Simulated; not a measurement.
# Sn3GeO8: the cell at several levels of theory, part 2 of 3

The system is Sn3GeO8 built on the rutile host prototype, a generated structure that needn't be the ground state.

Plane waves.

**3. r2SCAN: cell and atoms**

It starts from the cell of step 2.

input.yaml

```yaml
crystal:
  lattice:
    - [3.3602076385, -3.3454394977, 0.0]
    - [3.3602076385, 3.3454394977, 0.0]
    - [0.0, 0.0, 6.31921285]
  atoms:
    - { symbol: Sn, position: [0.5, 0.5, 0.2564990541] }
    - { symbol: Sn, position: [0.0, 0.0, 0.0] }
    - { symbol: O, position: [0.1872395768, 0.1872395768, 0.265970319] }
    - { symbol: O, position: [0.8127604232, 0.8127604232, 0.265970319] }
    - { symbol: O, position: [0.6923553056, 0.3076446944, 0.0] }
    - { symbol: O, position: [0.3076446944, 0.6923553056, 0.0] }
    - { symbol: Sn, position: [0.5, 0.5, 0.7435009459] }
    - { symbol: Ge, position: [0.0, 0.0, 0.5] }
    - { symbol: O, position: [0.1872395768, 0.1872395768, 0.734029681] }
    - { symbol: O, position: [0.8127604232, 0.8127604232, 0.734029681] }
    - { symbol: O, position: [0.7072574167, 0.2927425833, 0.5] }
    - { symbol: O, position: [0.2927425833, 0.7072574167, 0.5] }
kpoints:
  mp_grid: { grid: [6, 6, 4] }
hamiltonian:
  xc: r2scan
scf:
  occupations: { method: fermi_dirac, width: 0.02 }
relax:
  f_tol: 0.005
  cell: {}
```

Log:

```text
Engine: dft, x86_64-unknown-linux-gnu
Pseudopotentials: kind: paw
Pseudopotential: Sn, paw, valence charge 14, recommended cutoff 500 eV (meta_gga), Sn.paw
Pseudopotential: O, paw, valence charge 6, recommended cutoff 500 eV (meta_gga), O.paw
Pseudopotential: Ge, paw, valence charge 14, recommended cutoff 500 eV (meta_gga), Ge.paw
Functional definition: r2SCAN
  parameter k0 = 0.174
  parameter k1 = 0.065
  parameter a1 = 4.9479
  exchange = r2scan_x(k0 = k0, k1 = k1, a1 = a1)
  correlation = r2scan_c
Crystal: 12 atoms, lattice volume = 142.073 Å³
Basis set: ecut = 500 eV, 3647 PW (Γ), exchange–correlation on 144×144×192 points (64 copies of the dense FFT grid, shifted against one another)
Bands: 64, of which v1, the nominal top of the filled ones, is band 52 counted from 1 (51 counted from 0)
Symmetry: 8 space group operations
Space group: Cmmm (ITA 65), of the structure as read, at distance tolerance 5.2e-5 Å
k-points: 39 of 144
Non-local potential: Sn, projectors of the file, l = 0: 2, l = 1: 2, l = 2: 2, l = 3: 2
Non-local potential: O, projectors of the file, l = 0: 2, l = 1: 2, l = 2: 1
Non-local potential: Ge, projectors of the file, l = 0: 2, l = 1: 2, l = 2: 3, l = 3: 1
PAW form: soft (Blöchl's): semilocal exchange-correlation on the pseudo side does not see the compensation charge
PAW frozen core: Sn, regenerated for the run's functional (the file was generated under x = pbe(κ = 0.804, μ = 0.2195149727645171), c = pbe(β = 0.06672455060314922))
PAW frozen core: O, regenerated for the run's functional (the file was generated under x = pbe(κ = 0.804, μ = 0.2195149727645171), c = pbe(β = 0.06672455060314922))
PAW frozen core: Ge, regenerated for the run's functional (the file was generated under x = pbe(κ = 0.804, μ = 0.2195149727645171), c = pbe(β = 0.06672455060314922))
PAW one-centre angular grid: Sn, 590 points (default); XC on 249 of its mesh's 2787 points in the sphere
PAW one-centre angular grid: O, 302 points (default); XC on 160 Gauss nodes
PAW one-centre angular grid: Ge, 590 points (default); XC on 160 Gauss nodes
Initial density: superposition of atomic densities (neutral atoms: chi_scale 0, normalization atom), corrected by the library's trained network
Initial wavefunctions: pseudopotential atomic-orbital guess
Functional: x = r2scan, c = r2scan; τ floored in thin density (d = 2e-4 eV/Å³)
SCF iter   1: F=—  HF=-26968.261879 eV  |F-HF|=—  |Δ(HF+E_count)|=         —  Δρ=1.07e-2  dr2=1.16e-1  dr2_τ=5.00e-1  ethr=1.77e-3  ⟨swp⟩=7.0  Hψ=10845  notcnv=0  defer=3
preconditioner: auto → Resta (q_TF=auto, 2.590 Å⁻¹)  ε∞=3.3  [insulator: Δε(μ)=1.331 eV  Ē_g=21.078 eV  σ=0.020 eV  W_gap=1.00  n_scr=36 (ndim 8)  ℏωp=31.8 eV  f_vac=0.032  D(μ)=0.00/eV (n_scr^D=0)  ε∞_Penn≈3.3]
SCF iter   2: F=—  HF=-26968.459031 eV  |F-HF|=—  |Δ(HF+E_count)|=   1.97e-1  Δρ=6.21e-3  dr2=3.14e-2  dr2_τ=1.95e-3  ethr=1.12e-4  ⟨swp⟩=2.5  Hψ=5122  notcnv=0  defer=292
SCF iter   3: F=—  HF=-26968.457641 eV  |F-HF|=—  |Δ(HF+E_count)|=   1.39e-3  Δρ=1.20e-3  dr2=1.29e-3  dr2_τ=1.60e-4  ethr=3.02e-5  ⟨swp⟩=2.0  Hψ=4330  notcnv=0  defer=136
automatic band count: iteration 3 solves 60 bands in place of 64: the levels show a gap, and the empty bands left out lie too high to hold charge; the band table lists the bands solved (type scf.n_extra_bands for more)
SCF iter   4: F=—  HF=-26968.457471 eV  |F-HF|=—  |Δ(HF+E_count)|=   1.70e-4  Δρ=3.26e-4  dr2=1.26e-4  dr2_τ=2.34e-5  ethr=1.24e-6  ⟨swp⟩=2.0  Hψ=4360  notcnv=0  defer=136
SCF iter   5: F=—  HF=-26968.457068 eV  |F-HF|=—  |Δ(HF+E_count)|=   4.03e-4  Δρ=1.39e-4  dr2=2.15e-5  dr2_τ=1.94e-6  ethr=1.21e-7  ⟨swp⟩=2.0  Hψ=4189  notcnv=0  defer=136
SCF iter   6: F=—  HF=-26968.457597 eV  |F-HF|=—  |Δ(HF+E_count)|=   5.30e-4  Δρ=7.19e-5  dr2=6.12e-6  dr2_τ=7.62e-7  ethr=2.07e-8  ⟨swp⟩=2.0  Hψ=4107  notcnv=0  defer=136
SCF iter   7: F=—  HF=-26968.457596 eV  |F-HF|=—  |Δ(HF+E_count)|=   1.34e-6  Δρ=1.81e-5  dr2=3.50e-7  dr2_τ=4.13e-8  ethr=5.88e-9  ⟨swp⟩=2.0  Hψ=4206  notcnv=0  defer=136
SCF iter   8: F=—  HF=-26968.457596 eV  |F-HF|=—  |Δ(HF+E_count)|=   9.24e-8  Δρ=1.11e-5  dr2=1.85e-7  dr2_τ=1.04e-8  ethr=9.62e-11  ⟨swp⟩=5.0  Hψ=8670  notcnv=0
SCF iter   9: F=-26968.457596 eV  HF=-26968.457596 eV  |F-HF|=1.62e-8  |Δ(HF+E_count)|=   3.36e-8  Δρ=4.16e-6  dr2=2.51e-8  dr2_τ=5.08e-10  ethr=9.62e-11  ⟨swp⟩=4.9  Hψ=7770  notcnv=0
SCF 1 converged in 9 iterations: F = -26968.457596 eV  dr2 = 2.51e-8
relax step   1: F+E_penalty+E_count = -26968.45759605 eV  Δ(F+E_penalty+E_count) = +0.000e0 eV  max|allowed force component| = 6.777e-2 eV/Å  Δτ_max = 0.0000 Å  P = -8.248 GPa  Ω = 142.073 Å³  (9 SCF iters, dr2 threshold 1.00e-7 eV, accepted)
Crystal: 12 atoms, lattice volume = 136.848 Å³
Basis set: ecut = 500 eV, 3459 PW (Γ), exchange–correlation on 144×144×192 points (64 copies of the dense FFT grid, shifted against one another)
Initial density: handed on by an earlier stage of this run
Initial wavefunctions: those handed on with the density
iter 1 solved again at ethr=4.29e-5 eV; its pass at ethr=3.10e-3 eV (dr2=4.46e-2 eV) is discarded
SCF iter   1: F=—  HF=-26968.539891 eV  |F-HF|=—  |Δ(HF+E_count)|=         —  Δρ=6.06e-3  dr2=4.24e-2  dr2_τ=9.75e-2  ethr=4.29e-5  ⟨swp⟩=2.5  Hψ=12650  notcnv=0
automatic band count: iteration 1 solves 60 bands in place of 64: the levels show a gap, and the empty bands left out lie too high to hold charge; the band table lists the bands solved (type scf.n_extra_bands for more)
preconditioner: auto → Resta (q_TF=auto, 2.606 Å⁻¹)  ε∞=3.6  [insulator: Δε(μ)=1.704 eV  Ē_g=20.140 eV  σ=0.020 eV  W_gap=1.00  n_scr=36 (ndim 8)  ℏωp=32.4 eV  f_vac=0.021  D(μ)=0.00/eV (n_scr^D=0)  ε∞_Penn≈3.6]
SCF iter   2: F=—  HF=-26968.606065 eV  |F-HF|=—  |Δ(HF+E_count)|=   6.62e-2  Δρ=2.62e-3  dr2=8.31e-3  dr2_τ=4.54e-4  ethr=4.08e-5  ⟨swp⟩=3.7  Hψ=4212  notcnv=0
SCF iter   3: F=—  HF=-26968.605459 eV  |F-HF|=—  |Δ(HF+E_count)|=   6.06e-4  Δρ=8.46e-4  dr2=6.54e-4  dr2_τ=6.30e-5  ethr=7.99e-6  ⟨swp⟩=3.0  Hψ=4377  notcnv=0
SCF iter   4: F=—  HF=-26968.605706 eV  |F-HF|=—  |Δ(HF+E_count)|=   2.47e-4  Δρ=4.48e-4  dr2=2.57e-4  dr2_τ=2.88e-5  ethr=6.29e-7  ⟨swp⟩=2.0  Hψ=4385  notcnv=0
SCF iter   5: F=—  HF=-26968.605637 eV  |F-HF|=—  |Δ(HF+E_count)|=   6.90e-5  Δρ=9.45e-5  dr2=1.23e-5  dr2_τ=1.30e-6  ethr=2.47e-7  ⟨swp⟩=2.0  Hψ=4368  notcnv=0
SCF iter   6: F=—  HF=-26968.605638 eV  |F-HF|=—  |Δ(HF+E_count)|=   1.13e-6  Δρ=5.73e-5  dr2=3.52e-6  dr2_τ=3.52e-7  ethr=1.19e-8  ⟨swp⟩=2.0  Hψ=3600  notcnv=0
SCF iter   7: F=-26968.605638 eV  HF=-26968.605638 eV  |F-HF|=4.94e-8  |Δ(HF+E_count)|=   4.70e-7  Δρ=1.88e-5  dr2=3.66e-7  dr2_τ=1.84e-8  ethr=1.15e-9  ⟨swp⟩=5.0  Hψ=8291  notcnv=0
SCF 2 converged in 7 iterations: F = -26968.605638 eV  dr2 = 3.66e-7
relax step   2: F+E_penalty+E_count = -26968.60563779 eV  Δ(F+E_penalty+E_count) = -1.480e-1 eV  max|allowed force component| = 2.952e-1 eV/Å  Δτ_max = 0.0076 Å  P = -0.629 GPa  Ω = 136.848 Å³  energy of the carried Pulay correction = +2.802e-3 eV  (7 SCF iters, dr2 threshold 1.20e-6 eV, accepted)
Crystal: 12 atoms, lattice volume = 136.305 Å³
Basis set: ecut = 500 eV, 3443 PW (Γ), exchange–correlation on 144×144×192 points (64 copies of the dense FFT grid, shifted against one another)
iter 1 solved again at ethr=1.69e-6 eV; its pass at ethr=3.10e-3 eV (dr2=1.75e-3 eV) is discarded
SCF iter   1: F=—  HF=-26968.611188 eV  |F-HF|=—  |Δ(HF+E_count)|=         —  Δρ=1.51e-3  dr2=1.92e-3  dr2_τ=1.89e-2  ethr=1.69e-6  ⟨swp⟩=2.5  Hψ=11996  notcnv=0
automatic band count: iteration 1 solves 60 bands in place of 64: the levels show a gap, and the empty bands left out lie too high to hold charge; the band table lists the bands solved (type scf.n_extra_bands for more)
preconditioner: auto → Resta (q_TF=auto, 2.608 Å⁻¹)  ε∞=3.6  [insulator: Δε(μ)=1.749 eV  Ē_g=20.132 eV  σ=0.020 eV  W_gap=1.00  n_scr=36 (ndim 8)  ℏωp=32.4 eV  f_vac=0.024  D(μ)=0.00/eV (n_scr^D=0)  ε∞_Penn≈3.6]
SCF iter   2: F=—  HF=-26968.613016 eV  |F-HF|=—  |Δ(HF+E_count)|=   1.83e-3  Δρ=7.40e-4  dr2=3.57e-4  dr2_τ=3.24e-5  ethr=1.69e-6  ⟨swp⟩=2.0  Hψ=4680  notcnv=0
SCF iter   3: F=—  HF=-26968.613220 eV  |F-HF|=—  |Δ(HF+E_count)|=   2.04e-4  Δρ=2.31e-4  dr2=3.91e-5  dr2_τ=7.15e-6  ethr=3.43e-7  ⟨swp⟩=2.2  Hψ=3550  notcnv=0
SCF iter   4: F=—  HF=-26968.613222 eV  |F-HF|=—  |Δ(HF+E_count)|=   2.40e-6  Δρ=7.12e-5  dr2=4.14e-6  dr2_τ=7.14e-7  ethr=3.76e-8  ⟨swp⟩=2.0  Hψ=4368  notcnv=0
SCF iter   5: F=-26968.613223 eV  HF=-26968.613223 eV  |F-HF|=2.32e-8  |Δ(HF+E_count)|=   1.29e-6  Δρ=2.34e-5  dr2=5.50e-7  dr2_τ=6.17e-8  ethr=1.15e-9  ⟨swp⟩=5.0  Hψ=8357  notcnv=0
SCF 3 converged in 5 iterations: F = -26968.613223 eV  dr2 = 5.50e-7
relax step   3: F+E_penalty+E_count = -26968.61322338 eV  Δ(F+E_penalty+E_count) = -7.586e-3 eV  max|allowed force component| = 5.558e-2 eV/Å  Δτ_max = 0.0095 Å  P = +0.073 GPa  Ω = 136.305 Å³  energy of the carried Pulay correction = +3.099e-3 eV  (5 SCF iters, dr2 threshold 1.20e-6 eV, accepted)
[... 10 lines left out ...]
relax step   4: F+E_penalty+E_count = -26968.61364410 eV  Δ(F+E_penalty+E_count) = -4.207e-4 eV  max|allowed force component| = 1.247e-2 eV/Å  Δτ_max = 0.0021 Å  P = +0.037 GPa  Ω = 136.290 Å³  energy of the carried Pulay correction = +3.107e-3 eV  (5 SCF iters, dr2 threshold 1.93e-7 eV, accepted)
[... 9 lines left out ...]
relax step   5: F+E_penalty+E_count = -26968.61375100 eV  Δ(F+E_penalty+E_count) = -1.069e-4 eV  max|allowed force component| = 9.584e-3 eV/Å  Δτ_max = 0.0012 Å  P = +0.009 GPa  Ω = 136.271 Å³  energy of the carried Pulay correction = +3.117e-3 eV  (4 SCF iters, dr2 threshold 1.16e-7 eV, accepted)
[... 10 lines left out ...]
relax step   6: F+E_penalty+E_count = -26968.61376102 eV  Δ(F+E_penalty+E_count) = -1.001e-5 eV  max|allowed force component| = 1.570e-3 eV/Å  Δτ_max = 0.0005 Å  P = +0.000 GPa  Ω = 136.280 Å³  energy of the carried Pulay correction = +3.113e-3 eV  (5 SCF iters, dr2 threshold 7.44e-9 eV, accepted)
Initial wavefunctions: pseudopotential atomic-orbital guess (no wavefunctions were taken with the density)
iter 1 solved again at ethr=7.46e-8 eV; its pass at ethr=3.10e-3 eV (dr2=7.75e-5 eV) is discarded
SCF iter   1: F=—  HF=-26968.609883 eV  |F-HF|=—  |Δ(HF+E_count)|=         —  Δρ=1.27e-4  dr2=2.08e-6  dr2_τ=8.67e-6  ethr=7.46e-8  ⟨swp⟩=3.6  Hψ=17499  notcnv=0
preconditioner: auto → Resta (q_TF=auto, 2.608 Å⁻¹)  ε∞=3.3  [insulator: Δε(μ)=1.739 eV  Ē_g=21.462 eV  σ=0.020 eV  W_gap=1.00  n_scr=36 (ndim 8)  ℏωp=32.4 eV  f_vac=0.025  D(μ)=0.00/eV (n_scr^D=0)  ε∞_Penn≈3.3]
SCF iter   2: F=—  HF=-26968.610363 eV  |F-HF|=—  |Δ(HF+E_count)|=   4.80e-4  Δρ=6.65e-5  dr2=6.12e-7  dr2_τ=6.74e-7  ethr=2.00e-9  ⟨swp⟩=2.0  Hψ=4488  notcnv=0
SCF iter   3: F=—  HF=-26968.610364 eV  |F-HF|=—  |Δ(HF+E_count)|=   1.21e-6  Δρ=9.09e-6  dr2=1.91e-8  dr2_τ=1.39e-8  ethr=5.89e-10  ⟨swp⟩=2.4  Hψ=4098  notcnv=0
SCF iter   4: F=—  HF=-26968.610364 eV  |F-HF|=—  |Δ(HF+E_count)|=   1.11e-8  Δρ=9.96e-7  dr2=6.92e-10  dr2_τ=6.13e-11  ethr=1.84e-11  ⟨swp⟩=2.0  Hψ=4524  notcnv=0
SCF iter   5: F=-26968.610364 eV  HF=-26968.610364 eV  |F-HF|=1.46e-11  |Δ(HF+E_count)|=  5.86e-10  Δρ=1.95e-7  dr2=4.18e-11  dr2_τ=7.24e-12  ethr=1.00e-12  ⟨swp⟩=6.6  Hψ=9808  notcnv=0
SCF 7 converged in 5 iterations: F = -26968.610364 eV  dr2 = 4.18e-11
relax step   7: F+E_penalty+E_count = -26968.61036378 eV  Δ(F+E_penalty+E_count) = +3.397e-3 eV  max|allowed force component| = 1.581e-3 eV/Å  Δτ_max = 0.0000 Å  P = +0.018 GPa  Ω = 136.280 Å³  stress off target by 2.04e-2 GPa  SCF on the basis re-selected at this cell (its energy is not comparable with the rows above)  (5 SCF iters)
basis re-selected at this cell: Δ(F+E_penalty+E_count) = +3.397e-3 eV, ΔP = +0.018 GPa vs the last step (what re-selecting the basis moved, of the pressure what is left beyond the Pulay correction that the steps carried, after the strain that the cell walked since its last selection, with what the two solves' SCF thresholds leave and, on support functions, any second-order correction that the steps lacked; it is no measure of the basis error at this ecutwfc). This SCF's stress stands 2.04e-2 GPa from its target on what of the cell is left free (relax.cell.stress_tol is 5.00e-2 GPa) and its largest allowed force component is 1.58e-3 eV/Å (relax.f_tol is 5.00e-3 eV/Å): within both
SCF converged after 5 iterations
Free energy (F): -26968.610364 eV
Harris-Foulkes:  -26968.610364 eV  (|F-HF|=1.46e-11)
Internal energy: -26968.610364 eV  (E = F + TS)
E sigma→0 (E₀):  -26968.610364 eV
Fermi energy:    10.092008 eV
--- Per-component energies (eV) ---
  E_band       = -360.081515
  E_kinetic    = 2096.731491
  E_local      = -7146.938992  (includes V_loc(G=0)·N_el)
  E_nonlocal   = 720.253657
  E_hartree    = 3448.430287
  E_xc         = -1769.041456
  E_vxc        = -1212.276637  (∫ρ·V_xc dr)
  E_paw        = -15842.697296  (= ΣΔE_a)
  E_vpaw       = -1790.622688  (= ΣTr[D̂ρ^β])
  E_aug_tail   = 0.008176  (compensation charges beyond the density's cutoff)
  E_vtau       = 75.902620  (kinetic-family band-sum trace: ∫τ·v_τ [+ j·A + Jᵃ·Aᵃ] dr)
  E_ewald      = -8476.220897
  E_core_change = 0.864666  (= ΣΔE_core)
  E_smearing   = -0.000000  (= −TS)
  E_closure    = -0.000000  (closes the sum)
  Σ components = -26968.610364   (vs F -26968.610364, Δ=0.00e0)
--- Forces (eV/Å), atoms counted from 1 ---
  atom   1  Sn     0.00000000     0.00000000     0.00158075
  atom   2  Sn     0.00000000     0.00000000     0.00000000
  atom   3  O     -0.00034926    -0.00000000    -0.00103646
  atom   4  O      0.00034926     0.00000000    -0.00103646
  atom   5  O      0.00000000    -0.00048559    -0.00000000
  atom   6  O      0.00000000     0.00048559     0.00000000
  atom   7  Sn     0.00000000    -0.00000000    -0.00158075
  atom   8  Ge     0.00000000     0.00000000     0.00000000
  atom   9  O     -0.00034926    -0.00000000     0.00103646
  atom  10  O      0.00034926     0.00000000     0.00103646
  atom  11  O      0.00000000    -0.00149277    -0.00000000
  atom  12  O      0.00000000     0.00149277     0.00000000
  max |Σ_I F_I| component: 2.17e-19 eV/Å
--- Stress (GPa, compression-positive) ---
        0.020403       0.000000      -0.000000
        0.000000       0.017526       0.000000
       -0.000000       0.000000       0.016849
  P = ⅓ Tr σ = 0.0183 GPa (0.183 kbar)
--- Band table (eV; the first three rows and the last of 39) ---
  k-point 0: bands = ["-15.3507", "-15.3472", "-15.1237", "-15.0999", "-15.0945", "-12.6592", "-12.5872", "-11.9793", "-11.8983", "-11.8922", "-11.6603", "-11.5338", "-11.5123", "-11.4357", "-11.4279", "-11.3459", "-11.3295", "-11.3170", "-11.3042", "-11.2867", "-10.9582", "-9.3112", "-9.2266", "-9.1224", "-8.9769", "-7.7345", "-7.4588", "-7.3082", "0.2831", "1.4594", "1.9296", "4.4111", "4.4847", "4.6747", "5.0710", "5.1014", "5.1146", "5.2005", "5.6874", "6.1498", "6.5132", "6.9676", "7.1480", "7.1636", "7.5046", "7.5997", "7.6340", "7.8138", "8.0083", "8.4118", "8.5014", "9.2222", "10.9616", "15.5338", "15.8843", "16.0691", "16.2974", "16.7121", "19.3091", "20.2207", "20.5873", "20.9480", "21.0428", "21.0668"]
  k-point 1: bands = ["-15.3487", "-15.3443", "-15.1226", "-15.0999", "-15.0945", "-12.6196", "-12.4748", "-12.0081", "-12.0044", "-11.7544", "-11.7419", "-11.6413", "-11.4975", "-11.4349", "-11.4112", "-11.3533", "-11.3378", "-11.3304", "-11.3220", "-11.3169", "-10.9111", "-10.0205", "-8.9082", "-8.7991", "-8.4078", "-7.9066", "-7.6851", "-7.4159", "0.1657", "1.1793", "2.8111", "4.5828", "4.6123", "4.6971", "4.9360", "5.0597", "5.4095", "5.7036", "5.7987", "5.8818", "6.1542", "6.1959", "6.6711", "6.9194", "7.1822", "7.2529", "7.7895", "8.0168", "8.0470", "8.4719", "8.5148", "9.0963", "11.9295", "14.9284", "16.1803", "16.5572", "16.8614", "17.3820", "18.8945", "19.4367", "20.0521", "20.3904", "21.1857", "21.5939"]
  k-point 2: bands = ["-15.3467", "-15.3414", "-15.1215", "-15.0999", "-15.0944", "-12.5752", "-12.1764", "-12.1484", "-12.0635", "-12.0359", "-11.6499", "-11.5513", "-11.4633", "-11.4557", "-11.4342", "-11.3801", "-11.3556", "-11.3542", "-11.3313", "-11.3169", "-10.7944", "-10.4725", "-8.4785", "-8.3252", "-8.2223", "-8.1933", "-7.8738", "-7.6866", "0.0597", "1.1050", "4.2405", "4.2961", "4.4177", "4.7616", "4.9963", "5.1081", "5.4636", "5.6993", "6.0454", "6.0951", "6.1109", "6.1766", "6.2446", "6.2684", "6.4378", "6.4753", "7.9387", "8.2428", "8.4255", "8.4298", "8.5071", "8.8682", "13.4990", "13.6372", "16.5498", "17.1304", "17.5715", "18.5793", "18.8588", "18.9177", "19.0427", "19.0474", "21.4614", "21.9337"]
  k-point 38: bands = ["-15.3496", "-15.3430", "-15.1220", "-15.0985", "-15.0947", "-12.3939", "-12.2484", "-12.1940", "-12.1923", "-12.1660", "-12.0505", "-11.4991", "-11.4627", "-11.4246", "-11.4152", "-11.3831", "-11.3579", "-11.3561", "-11.3229", "-11.3192", "-9.3774", "-9.1997", "-8.9772", "-8.8587", "-8.5919", "-8.4249", "-8.3302", "-8.3012", "1.4163", "1.8652", "2.0288", "2.3923", "4.8680", "4.9180", "5.0201", "5.1151", "5.2054", "5.7630", "5.8807", "5.9746", "6.2031", "6.2775", "6.3701", "6.8067", "7.9031", "7.9135", "7.9944", "8.2164", "8.3476", "8.3905", "8.4189", "8.4363", "14.6646", "14.8273", "14.9768", "15.2111", "18.3264", "18.5019", "19.2456", "19.4975", "20.4400", "20.7700", "20.8632", "20.9258"]
--- Relaxed structure (6 steps of the walk, 6 accepted, 1 SCFs on fresh bases) ---
  F+E_penalty+E_count = -26968.61036378 eV   max|allowed force component| = 1.581e-3 eV/Å   (the final SCF, on the basis selected at the relaxed cell)
  cell:  # Å, volume = 136.2797 Å³
    - [3.3104794687500347, -3.2962058144946664, 0.0]
    - [3.3104794687500347, 3.2962058144946664, 0.0]
    - [0.0, 0.0, 6.244474949600751]
  atoms:
    - { symbol: Sn, position: [0.5, 0.5, 0.2567146907973632] }
    - { symbol: Sn, position: [1.6109224757335886e-20, 2.6912012385397873e-20, 2.5735851874783054e-20] }
    - { symbol: O, position: [0.18786845877000913, 0.18786845877000913, 0.2663872212607946] }
    - { symbol: O, position: [0.812131541229991, 0.812131541229991, 0.2663872212607946] }
    - { symbol: O, position: [0.6928665642642351, 0.3071334357357651, 2.5735851874783054e-20] }
    - { symbol: O, position: [0.3071334357357651, 0.6928665642642351, 2.5735851874783054e-20] }
    - { symbol: Sn, position: [0.5, 0.5, 0.743285309202637] }
    - { symbol: Ge, position: [1.6109224757335775e-20, 2.6912012385397762e-20, 0.5] }
    - { symbol: O, position: [0.18786845877000913, 0.18786845877000913, 0.7336127787392054] }
    - { symbol: O, position: [0.812131541229991, 0.812131541229991, 0.7336127787392054] }
    - { symbol: O, position: [0.708662614447637, 0.291337385552363, 0.5] }
    - { symbol: O, position: [0.291337385552363, 0.708662614447637, 0.5] }
```

It took 47 s on 1 × NVIDIA H100 80GB HBM3 with 2 threads of AMD EPYC 7R13 (Zen 3), shared host; peak host memory 1.2 GiB.

Ionic steps:

| step | energy change (meV/atom) | largest force (eV/Å) | pressure (GPa) | volume (Å³/atom) |
| --- | --- | --- | --- | --- |
| 1 | 0.0 | 0.0678 | -8.25 | 11.839 |
| 2 | -12.3 | 0.2952 | -0.63 | 11.404 |
| 3 | -13.0 | 0.0556 | 0.07 | 11.359 |
| 4 | -13.0 | 0.0125 | 0.04 | 11.358 |
| 5 | -13.0 | 0.0096 | 0.01 | 11.356 |
| 6 | -13.0 | 0.0016 | 0.00 | 11.357 |
| 7 | -12.7 | 0.0016 | 0.02 | 11.357 |

Step 7 solves the same cell on a plane-wave basis chosen anew, so the energy can jump there without a move.

The table lists every geometry solved, with passes on a fresh basis, whose energies don't compare exactly with the rows above.

```
                       before   after   change
                a (Å)   6.691   6.592  -1.47 %
                b (Å)   6.720   6.621  -1.48 %
                c (Å)   6.319   6.244  -1.18 %
     volume (Å³/atom)  11.839  11.357  -4.08 %
shortest distance (Å)   1.942   1.917  -1.27 %
          space group    Cmmm    Cmmm     same
```

(Continued in part 3 of 3.)
